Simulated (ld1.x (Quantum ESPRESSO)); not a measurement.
# Pseudopotential generation for iron: RRKJ, PBEsol

Task: generate the file, and judge it by its errors in other configurations, its logarithmic derivatives, its ghosts and its cutoff.

Program: ld1.x (Quantum ESPRESSO) 7.5. Reference atom: PBEsol, scalar-relativistic, spherical and spin-unpolarised. All values are calculated.

## (1) The atom and the settings

The settings as typed:

| Property | Result |
| --- | --- |
| element | iron (Fe, Z = 26) |
| type | norm-conserving RRKJ (Kleinman–Bylander form) |
| frozen core | [Ar] |
| valence charge | 8 |
| reference configuration | 3d6.5 4s1.5 4p0 |
| partial waves | 4p (bound, empty): rc 3.15 bohr; 3d (bound): rc 1.20 bohr; 4s (bound): rc 2.65 bohr |
| local potential | the s channel |
| core correction | Bessel-smoothed model core, default radius (core density twice the valence density) |

## (2) The generation run

The input, Fe.in:

```
 &input
   title='Fe', zed=26., rel=1, dft='PBESOL', iswitch=3,
   config='[Ar] 3d6.5 4s1.5 4p0',
   nld=3, rlderiv=3.40, eminld=-2.0, emaxld=5.0, deld=0.02
 /
 &inputp
   pseudotype=2, tm=.false., rho0=0.001, lloc=0,
   nlcc=.true., new_core_ps=.true.,
   file_pseudopw='Fe.UPF', file_wfcaegen='ae.wfc', file_wfcncgen='nc.wfc', file_beta='beta', file_chi='chi'
 /
3
4P  2  1   0.00   0.00  3.15  3.15  0.0
3D  3  2   6.50   0.00  1.20  1.20  0.0
4S  1  0   1.50   0.00  2.65  2.65  0.0
 &test
   configts(1)='3d6.5 4s1.5 4p0'
 /
```

On the command line:

```sh
$ ld1.x < Fe.in > Fe.out
```

What the program wrote to Fe.out (without the banner and most projector matrices):

```text
     Program LD1 v.7.5
     --------------------------- All-electron run ----------------------------

     Fe
     scalar relativistic calculation

     atomic number is 26.00
     dft =PBESOL   lsd =0 sic =0 latt =0  beta=0.20 tr2=1.0E-14
     Exchange-correlation= PBESOL
                           (   1   4  10   8   0   0   0)
     mesh =1191 r(mesh) = 101.18024 a.u. xmin = -7.00 dx = 0.01250
     1 Ry =  13.60569312 eV, c = 137.03599908

     n l     nl                  e(Ry)          e(Ha)          e(eV)
     1 0     1S 1( 2.00)      -513.6996      -256.8498     -6989.2389
     2 0     2S 1( 2.00)       -59.9795       -29.9898      -816.0633
     2 1     2P 1( 6.00)       -51.0998       -25.5499      -695.2477
     3 0     3S 1( 2.00)        -6.7105        -3.3552       -91.3003
     3 1     3P 1( 6.00)        -4.2287        -2.1144       -57.5347
     3 2     3D 1( 6.50)        -0.4047        -0.2023        -5.5057
     4 0     4S 1( 1.50)        -0.3494        -0.1747        -4.7541
     4 1     4P 1( 0.00)        -0.0767        -0.0383        -1.0429

     final scf error:  7.3E-15 reached in  29 iterations

     Etot =   -2542.580272 Ry,   -1271.290136 Ha,  -34593.566918 eV

     Ekin =    2572.667348 Ry,    1286.333674 Ha,   35002.922445 eV
     Encl =   -6086.740743 Ry,   -3043.370372 Ha,  -82814.326675 eV
     Eh   =    1080.372364 Ry,     540.186182 Ha,   14699.214848 eV
     Exc  =    -108.879241 Ry,     -54.439620 Ha,   -1481.377536 eV

     normalization and overlap integrals

     s(1S/1S) =  1.000000  <r> =   0.0585  <r2> =    0.0046  r(max) =   0.0385
     s(2S/2S) =  1.000000  <r> =   0.2671  <r2> =    0.0843  r(max) =   0.2213
     s(2P/2P) =  1.000000  <r> =   0.2356  <r2> =    0.0682  r(max) =   0.1790
     s(3S/3S) =  1.000000  <r> =   0.8134  <r2> =    0.7647  r(max) =   0.6990
     s(3P/3P) =  1.000000  <r> =   0.8622  <r2> =    0.8789  r(max) =   0.7167
     s(3D/3D) =  1.000000  <r> =   1.2020  <r2> =    2.0097  r(max) =   0.7167
     s(4S/4S) =  1.000000  <r> =   3.0812  <r2> =   11.0972  r(max) =   2.4705
     s(4P/4P) =  1.000000  <r> =   4.7525  <r2> =   27.5235  r(max) =   3.5057

     ------------------------ End of All-electron run ------------------------

     --------------------- Generating NC pseudopotential ---------------------

      Generating local pot.: lloc=0, matching radius rcloc =   2.6500

      Computing core charge for nlcc:

       r > 0.83 : true rho core
      Core charge pseudized with two Bessel functions
      Integrated core pseudo-charge :   9.92

      Wfc   4P  rcut= 3.133  Estimated cut-off energy=       17.58 Ry
      This function has    0 nodes for 0 < r <    3.133

      Wfc   3D  rcut= 1.212  Estimated cut-off energy=      158.61 Ry
      This function has    0 nodes for 0 < r <    1.212

     ------------------- End of pseudopotential generation -------------------

     [... the all-electron block is printed once more ...]


     Computing logarithmic derivative in   3.39795
     Computing logarithmic derivative in   3.39795
     Computing the partial wave expansion
       no projector for channel:   0
     R is outside the sphere for l=    1 j= 0.00
     R is outside the sphere for l=    2 j= 0.00

     ---------------------- Testing the pseudopotential ----------------------

     Fe
     scalar relativistic calculation

     atomic number is 26.00   valence charge is  8.00
     dft =PBESOL   lsd =0 sic =0 latt =0  beta=0.20 tr2=1.0E-14
     mesh =1191 r(mesh) = 101.18024 xmin = -7.00 dx = 0.01250

     n l     nl             e AE (Ry)        e PS (Ry)    De AE-PS (Ry)
     3 2     3D   1( 6.50)       -0.40466       -0.40466        0.00000
     1 0     4S   1( 1.50)       -0.34942       -0.34942        0.00000
     2 1     4P   1( 0.00)       -0.07665       -0.07665        0.00000

     eps = 3.1E-15  iter =  9

     Etot =   -2542.580272 Ry,   -1271.290136 Ha,  -34593.566918 eV
     Etotps =   -61.485945 Ry,     -30.742972 Ha,    -836.558895 eV

     Ekin =      72.774900 Ry,      36.387450 Ha,     990.152957 eV
     Encl =     -64.058214 Ry,     -32.029107 Ha,    -871.556405 eV
     Ehrt =      40.727846 Ry,      20.363923 Ha,     554.130578 eV
     Ecxc =     -31.654452 Ry,     -15.827226 Ha,    -430.680765 eV
     (Ecc =     -18.729734 Ry,      -9.364867 Ha,    -254.831017 eV)
     Epseu=     -79.276024 Ry,     -39.638012 Ha,   -1078.605260 eV

     ---------------------- End of pseudopotential test ----------------------
```

Wall time 1.7 s (1 thread of Neoverse-N1, shared host). (Generation and the later configuration tests together.)

Partial waves on a coarse radial grid (AE all-electron, PS pseudo):

```csv
r (bohr),3d AE,3d PS,4s AE,4s PS
0.158,0.1773,0.0501,0.1513,0.0237
0.315,0.5342,0.3108,0.0068,0.0485
0.473,0.7833,0.7010,-0.2065,0.0762
0.630,0.8872,0.9572,-0.2603,0.1076
0.788,0.8927,0.9769,-0.1884,0.1448
0.945,0.8468,0.8762,-0.0588,0.1884
1.102,0.7794,0.7813,0.0839,0.2394
1.260,0.7056,0.7056,0.2176,0.2978
1.418,0.6334,0.6334,0.3316,0.3613
1.575,0.5667,0.5667,0.4230,0.4257
1.732,0.5063,0.5063,0.4933,0.4863
1.890,0.4519,0.4519,0.5453,0.5382
2.047,0.4039,0.4039,0.5808,0.5769
2.205,0.3610,0.3610,0.6029,0.6016
2.362,0.3233,0.3233,0.6136,0.6134
2.520,0.2895,0.2895,0.6152,0.6152
2.678,0.2595,0.2595,0.6093,0.6093
2.835,0.2329,0.2329,0.5976,0.5976
2.992,0.2092,0.2092,0.5813,0.5813
3.150,0.1878,0.1878,0.5615,0.5615
3.308,0.1687,0.1687,0.5390,0.5390
3.465,0.1516,0.1516,0.5149,0.5149
3.622,0.1363,0.1363,0.4897,0.4897
3.780,0.1224,0.1224,0.4636,0.4636
3.938,0.1100,0.1100,0.4374,0.4374
4.095,0.0989,0.0989,0.4116,0.4116
```

## (3) Configuration tests

The input, Fe.test.in:

```
 &input
   title='Fe', zed=26., rel=1, dft='PBESOL', iswitch=2,
   config='[Ar] 3d6.5 4s1.5 4p0'
 /
 &test
   file_pseudo='Fe.UPF', nconf=8,
   configts(1)='3d6.5 4s1.5 4p0',
   configts(2)='3d6 4s2 4p0',
   configts(3)='3d6 4s1 4p0',
   configts(4)='3d6 4s0 4p0',
   configts(5)='3d7 4s0 4p0',
   configts(6)='3d6 4s0 4p1',
   configts(7)='3d5 4s0 4p0',
   configts(8)='3d5 4s2 4p1'
 /
```

On the command line:

```sh
$ ld1.x < Fe.test.in > Fe.test.out
```

Fe.test.out, the pseudopotential blocks, each with the warnings that came before it:

```text
     ---------------------- Testing the pseudopotential ----------------------

     Fe
     scalar relativistic calculation

     atomic number is 26.00   valence charge is  8.00
     dft =PBESOL   lsd =0 sic =0 latt =0  beta=0.20 tr2=1.0E-14
     mesh =1191 r(mesh) = 101.18024 xmin = -7.00 dx = 0.01250

     n l     nl             e AE (Ry)        e PS (Ry)    De AE-PS (Ry)
     3 2     3D   1( 6.50)       -0.40466       -0.40466        0.00000
     1 0     4S   1( 1.50)       -0.34942       -0.34942        0.00000
     2 1     4P   1( 0.00)       -0.07665       -0.07665        0.00000

     eps = 7.2E-15  iter = 16

     Etot =   -2542.580272 Ry,   -1271.290136 Ha,  -34593.566918 eV
     Etotps =   -61.485946 Ry,     -30.742973 Ha,    -836.558908 eV

     Ekin =      72.774899 Ry,      36.387450 Ha,     990.152949 eV
     Encl =     -64.058214 Ry,     -32.029107 Ha,    -871.556405 eV
     Ehrt =      40.727846 Ry,      20.363923 Ha,     554.130579 eV
     Ecxc =     -31.654452 Ry,     -15.827226 Ha,    -430.680765 eV
     (Ecc =     -18.729734 Ry,      -9.364867 Ha,    -254.831017 eV)
     Epseu=     -79.276025 Ry,     -39.638012 Ha,   -1078.605265 eV

     ---------------------- End of pseudopotential test ----------------------

     ---------------------- Testing the pseudopotential ----------------------

     Fe
     scalar relativistic calculation

     atomic number is 26.00   valence charge is  8.00
     dft =PBESOL   lsd =0 sic =0 latt =0  beta=0.20 tr2=1.0E-14
     mesh =1191 r(mesh) = 101.18024 xmin = -7.00 dx = 0.01250

     n l     nl             e AE (Ry)        e PS (Ry)    De AE-PS (Ry)
     3 2     3D   1( 6.00)       -0.55338       -0.57332        0.01994  !
     1 0     4S   1( 2.00)       -0.39031       -0.38828       -0.00203
     2 1     4P   1( 0.00)       -0.09549       -0.09344       -0.00205

     eps = 5.2E-15  iter = 19

     Etot =   -2542.526533 Ry,   -1271.263267 Ha,  -34592.835771 eV
     Etotps =   -61.427101 Ry,     -30.713550 Ha,    -835.758281 eV
     dEtot_ae =       0.053738 Ry
     dEtot_ps =       0.058845 Ry,   Delta E=      -0.005107 Ry

     Ekin =      70.359337 Ry,      35.179668 Ha,     957.287543 eV
     Encl =     -63.488864 Ry,     -31.744432 Ha,    -863.810006 eV
     Ehrt =      39.586797 Ry,      19.793398 Ha,     538.605811 eV
     Ecxc =     -31.346468 Ry,     -15.673234 Ha,    -426.490427 eV
     (Ecc =     -18.729734 Ry,      -9.364867 Ha,    -254.831017 eV)
     Epseu=     -76.537902 Ry,     -38.268951 Ha,   -1041.351201 eV

     ---------------------- End of pseudopotential test ----------------------

     ---------------------- Testing the pseudopotential ----------------------

     Fe
     scalar relativistic calculation

     atomic number is 26.00   valence charge is  8.00
     dft =PBESOL   lsd =0 sic =0 latt =0  beta=0.20 tr2=1.0E-14
     mesh =1191 r(mesh) = 101.18024 xmin = -7.00 dx = 0.01250

     n l     nl             e AE (Ry)        e PS (Ry)    De AE-PS (Ry)
     3 2     3D   1( 6.00)       -1.17477       -1.19290        0.01813  !
     1 0     4S   1( 1.00)       -0.90596       -0.90539       -0.00057
     2 1     4P   1( 0.00)       -0.53612       -0.53306       -0.00306

     eps = 5.5E-15  iter = 12

     Etot =   -2541.883795 Ry,   -1270.941898 Ha,  -34584.090870 eV
     Etotps =   -60.785882 Ry,     -30.392941 Ha,    -827.034054 eV
     dEtot_ae =       0.696477 Ry
     dEtot_ps =       0.700064 Ry,   Delta E=      -0.003587 Ry

     Ekin =      71.097360 Ry,      35.548680 Ha,     967.328856 eV
     Encl =     -58.268535 Ry,     -29.134268 Ha,    -792.783811 eV
     Ehrt =      34.971047 Ry,      17.485523 Ha,     475.805330 eV
     Ecxc =     -31.002246 Ry,     -15.501123 Ha,    -421.807041 eV
     (Ecc =     -18.729734 Ry,      -9.364867 Ha,    -254.831017 eV)
     Epseu=     -77.583507 Ry,     -38.791754 Ha,   -1055.577389 eV

     ---------------------- End of pseudopotential test ----------------------

     ---------------------- Testing the pseudopotential ----------------------

     Fe
     scalar relativistic calculation

     atomic number is 26.00   valence charge is  8.00
     dft =PBESOL   lsd =0 sic =0 latt =0  beta=0.20 tr2=1.0E-14
     mesh =1191 r(mesh) = 101.18024 xmin = -7.00 dx = 0.01250

     n l     nl             e AE (Ry)        e PS (Ry)    De AE-PS (Ry)
     3 2     3D   1( 6.00)       -1.88776       -1.91046        0.02270  !
     1 0     4S   1( 0.00)       -1.46946       -1.47667        0.00720  !
     2 1     4P   1( 0.00)       -1.03466       -1.03464       -0.00002

     eps = 1.1E-15  iter =  9

     Etot =   -2540.699320 Ry,   -1270.349660 Ha,  -34567.975261 eV
     Etotps =   -59.598813 Ry,     -29.799406 Ha,    -810.883154 eV
     dEtot_ae =       1.880952 Ry
     dEtot_ps =       1.887133 Ry,   Delta E=      -0.006181 Ry

     Ekin =      72.109776 Ry,      36.054888 Ha,     981.103481 eV
     Encl =     -52.238733 Ry,     -26.119366 Ha,    -710.744164 eV
     Ehrt =      30.260974 Ry,      15.130487 Ha,     411.721521 eV
     Ecxc =     -30.648712 Ry,     -15.324356 Ha,    -416.996971 eV
     (Ecc =     -18.729734 Ry,      -9.364867 Ha,    -254.831017 eV)
     Epseu=     -79.082117 Ry,     -39.541059 Ha,   -1075.967021 eV

     ---------------------- End of pseudopotential test ----------------------

     ---------------------- Testing the pseudopotential ----------------------

     Fe
     scalar relativistic calculation

     atomic number is 26.00   valence charge is  8.00
     dft =PBESOL   lsd =0 sic =0 latt =0  beta=0.20 tr2=1.0E-14
     mesh =1191 r(mesh) = 101.18024 xmin = -7.00 dx = 0.01250

     n l     nl             e AE (Ry)        e PS (Ry)    De AE-PS (Ry)
     3 2     3D   1( 7.00)       -0.84291       -0.82529       -0.01762  !
     1 0     4S   1( 0.00)       -0.78389       -0.79106        0.00717  !
     2 1     4P   1( 0.00)       -0.44991       -0.45661        0.00669  !

     eps = 2.0E-15  iter = 12

     Etot =   -2542.041982 Ry,   -1271.020991 Ha,  -34586.243109 eV
     Etotps =   -60.938523 Ry,     -30.469261 Ha,    -829.110838 eV
     dEtot_ae =       0.538290 Ry
     dEtot_ps =       0.547423 Ry,   Delta E=      -0.009133 Ry

     Ekin =      76.031065 Ry,      38.015533 Ha,    1034.455342 eV
     Encl =     -59.576835 Ry,     -29.788417 Ha,    -810.584133 eV
     Ehrt =      37.467984 Ry,      18.733992 Ha,     509.777891 eV
     Ecxc =     -31.691652 Ry,     -15.845826 Ha,    -431.186898 eV
     (Ecc =     -18.729734 Ry,      -9.364867 Ha,    -254.831017 eV)
     Epseu=     -83.169084 Ry,     -41.584542 Ha,   -1131.573040 eV

     ---------------------- End of pseudopotential test ----------------------

     ---------------------- Testing the pseudopotential ----------------------

     Fe
     scalar relativistic calculation

     atomic number is 26.00   valence charge is  8.00
     dft =PBESOL   lsd =0 sic =0 latt =0  beta=0.20 tr2=1.0E-14
     mesh =1191 r(mesh) = 101.18024 xmin = -7.00 dx = 0.01250

     n l     nl             e AE (Ry)        e PS (Ry)    De AE-PS (Ry)
     3 2     3D   1( 6.00)       -1.27821       -1.30587        0.02766  !
     1 0     4S   1( 0.00)       -0.96948       -0.97258        0.00310
     2 1     4P   1( 1.00)       -0.59325       -0.59172       -0.00153

     eps = 4.1E-15  iter = 12

     Etot =   -2541.510683 Ry,   -1270.755342 Ha,  -34579.014423 eV
     Etotps =   -60.409231 Ry,     -30.204616 Ha,    -821.909459 eV
     dEtot_ae =       1.069589 Ry
     dEtot_ps =       1.076715 Ry,   Delta E=      -0.007126 Ry

     Ekin =      71.866387 Ry,      35.933193 Ha,     977.792006 eV
     Encl =     -57.337299 Ry,     -28.668649 Ha,    -780.113692 eV
     Ehrt =      34.199826 Ry,      17.099913 Ha,     465.312337 eV
     Ecxc =     -30.904139 Ry,     -15.452069 Ha,    -420.472225 eV
     (Ecc =     -18.729734 Ry,      -9.364867 Ha,    -254.831017 eV)
     Epseu=     -78.234007 Ry,     -39.117003 Ha,   -1064.427886 eV

     ---------------------- End of pseudopotential test ----------------------

     Warning: n=3, l=2 expected 0 nodes, found 1
     ---------------------- Testing the pseudopotential ----------------------

     Fe
     scalar relativistic calculation

     atomic number is 26.00   valence charge is  8.00
     dft =PBESOL   lsd =0 sic =0 latt =0  beta=0.20 tr2=1.0E-14
     mesh =1191 r(mesh) = 101.18024 xmin = -7.00 dx = 0.01250

     n l     nl             e AE (Ry)        e PS (Ry)    De AE-PS (Ry)
     3 2     3D   1( 5.00)       -3.17346       -3.29113        0.11767  !
     1 0     4S   1( 0.00)       -2.27969       -2.31337        0.03367  !
     2 1     4P   1( 0.00)       -1.75335       -1.74982       -0.00353

     eps = 4.2E-16  iter =  9

     Etot =   -2538.186606 Ry,   -1269.093303 Ha,  -34533.788044 eV
     Etotps =   -57.019032 Ry,     -28.509516 Ha,    -775.783446 eV
     dEtot_ae =       4.393666 Ry
     dEtot_ps =       4.466914 Ry,   Delta E=      -0.073248 Ry

     Ekin =      65.153218 Ry,      32.576609 Ha,     886.454685 eV
     Encl =     -44.060964 Ry,     -22.030482 Ha,    -599.479952 eV
     Ehrt =      22.488370 Ry,      11.244185 Ha,     305.969856 eV
     Ecxc =     -29.157060 Ry,     -14.578530 Ha,    -396.702010 eV
     (Ecc =     -18.729734 Ry,      -9.364867 Ha,    -254.831017 eV)
     Epseu=     -71.442595 Ry,     -35.721298 Ha,    -972.026026 eV

     ---------------------- End of pseudopotential test ----------------------

     ---------------------- Testing the pseudopotential ----------------------

     Fe
     scalar relativistic calculation

     atomic number is 26.00   valence charge is  8.00
     dft =PBESOL   lsd =0 sic =0 latt =0  beta=0.20 tr2=1.0E-14
     mesh =1191 r(mesh) = 101.18024 xmin = -7.00 dx = 0.01250

     n l     nl             e AE (Ry)        e PS (Ry)    De AE-PS (Ry)
     3 2     3D   1( 5.00)       -1.03734       -1.13143        0.09409  !
     1 0     4S   1( 2.00)       -0.55110       -0.55309        0.00199
     2 1     4P   1( 1.00)       -0.19264       -0.18654       -0.00610  !

     eps = 3.0E-15  iter = 26

     Etot =   -2541.881497 Ry,   -1270.940748 Ha,  -34584.059598 eV
     Etotps =   -60.724179 Ry,     -30.362090 Ha,    -826.194546 eV
     dEtot_ae =       0.698775 Ry
     dEtot_ps =       0.761767 Ry,   Delta E=      -0.062991 Ry

     Ekin =      64.233198 Ry,      32.116599 Ha,     873.937179 eV
     Encl =     -61.318144 Ry,     -30.659072 Ha,    -834.275853 eV
     Ehrt =      36.079954 Ry,      18.039977 Ha,     490.892786 eV
     Ecxc =     -30.446045 Ry,     -15.223022 Ha,    -414.239544 eV
     (Ecc =     -18.729734 Ry,      -9.364867 Ha,    -254.831017 eV)
     Epseu=     -69.273142 Ry,     -34.636571 Ha,    -942.509114 eV

     ---------------------- End of pseudopotential test ----------------------
```

Excitation and ionisation energies from 3d6.5 4s1.5 4p0, with the error of the potential. A star marks tests that logged a warning.

```csv
valence configuration,charge,ΔE all-electron (eV),error AE − PS (meV)
3d6 4s2 4p0,0,0.731,-69
3d6 4s1 4p0,+1,9.476,-49
3d6 4s0 4p0,+2,25.592,-84
3d7 4s0 4p0,+1,7.324,-124
3d6 4s0 4p1,+1,14.552,-97
3d5 4s0 4p0 *,+3,59.779,-997
3d5 4s2 4p1,0,9.507,-857
```

## (4) Logarithmic derivatives

Taken from the files of the generation run. The phase is arctan(r·u′/u) with u = r·R, unwrapped, with energies in Ry. A pole is an energy at which the radial function vanishes at the test radius. The pseudo phase is shifted by a multiple of π to meet the all-electron one at the reference energy. Levels narrower than the energy grid can be missing from the poles. The last column is the largest difference on the grid between −1 and +1 Ry.

| channel | radius (bohr) | reference (Ry) | poles AE | poles PS | window around the reference with phases within 0.05 rad (Ry) | largest difference near zero (rad) |
| --- | --- | --- | --- | --- | --- | --- |
| s | 3.40 | -0.35 | 0.30, 4.61 | 0.29, 3.70 | below 1.3 | 0.013 |
| p | 3.40 | -0.08 | 0.99 | 0.99 | below 2.6 | 0.001 |
| d | 3.40 | -0.40 | -0.36, 2.28 | -0.36, 2.68 | below 0.4 | 0.294 |

Phases (rad) along the scan:

| E (Ry) | d AE | d PS | s AE | s PS |
| --- | --- | --- | --- | --- |
| -2.00 | 1.369 | 1.369 | 1.325 | 1.325 |
| -1.52 | 1.341 | 1.341 | 1.266 | 1.265 |
| -1.04 | 1.294 | 1.295 | 1.125 | 1.124 |
| -0.56 | 1.115 | 1.118 | 0.333 | 0.332 |
| -0.08 | -1.895 | -1.888 | -1.348 | -1.349 |
| 0.40 | -2.187 | -2.147 | -1.602 | -1.607 |
| 0.88 | -3.377 | -3.084 | -1.725 | -1.739 |
| 1.36 | -4.383 | -4.258 | -1.870 | -1.923 |
| 1.84 | -4.614 | -4.546 | -2.245 | -2.666 |
| 2.32 | -4.719 | -4.659 | -3.726 | -4.243 |
| 2.80 | -4.800 | -4.727 | -4.388 | -4.545 |
| 3.28 | -4.898 | -4.782 | -4.556 | -4.653 |
| 3.76 | -5.113 | -4.842 | -4.634 | -4.721 |
| 4.24 | -6.313 | -4.927 | -4.683 | -4.782 |
| 4.72 | -7.485 | -5.109 | -4.720 | -4.868 |

## (5) Plane-wave convergence, by spherical Bessel functions

This step uses the generator's waves and projectors in a separate script. Basis: spherical Bessel functions vanishing at 20 bohr, q² up to the cutoff; potential fixed at the reference.

All-electron valence levels (Ry): 4p -0.0766, 3d -0.4047, 4s -0.3494. The lowest levels of each channel (Ry) by cutoff; the last column sums, over occupied levels, occupation times the distance from the level at 400 Ry. A positive value at high cutoff is not a bound level.

```csv
cutoff (Ry),p #1,d #1,s #1,f #1,Σ f·Δε (mRy)
8,-0.0756,0.0595,-0.3475,0.1106,3020.1
15,-0.0766,0.0595,-0.3485,0.1106,3018.5
30,-0.0766,0.0593,-0.3494,0.1106,3015.9
45,-0.0766,0.0583,-0.3494,0.1106,3009.4
60,-0.0766,-0.0309,-0.3494,0.1106,2429.6
90,-0.0766,-0.3793,-0.3494,0.1106,165.1
120,-0.0766,-0.4043,-0.3494,0.1106,2.8
140,-0.0766,-0.4044,-0.3494,0.1106,1.8
160,-0.0766,-0.4046,-0.3494,0.1106,0.7
200,-0.0766,-0.4047,-0.3494,0.1106,0.2
400,-0.0766,-0.4047,-0.3494,0.1106,0.0
```

The sum stays within 10 mRy from 120 Ry and within 1 mRy from 160 Ry. The sum leaves out empty levels, which can need more. Ghost test: no level below the all-electron spectrum of its channel (p, d, s, f tested).

## (6) Outcome

| quantity | value |
| --- | --- |
| cutoffs for 10 and 1 mRy, occupied levels | 120 Ry and 160 Ry |
| bound ghosts | none found |
| largest test error (AE − PS) | -997 meV, for 3d5 4s0 4p0 (this test logged a warning) |
| largest phase difference near zero energy, channels read | 0.294 rad |

In words: The worst unpolarised test, 3d5 4s0 4p0, is off by 997 meV on 59.8 eV; by total energies transferability rates as poor. That test lies far up in energy; among those under 40 eV, nearer to bonding, the largest error is 857 meV. The potential is hard: the looser tolerance needs 120 Ry. The slowest occupied level is 3d: taken alone it needs 120 Ry to come within 1 mRy, against 15 Ry for 4s. No bound ghost shows below the valence levels. Of the channels read, d scatters worst near zero energy, by up to 0.29 rad.
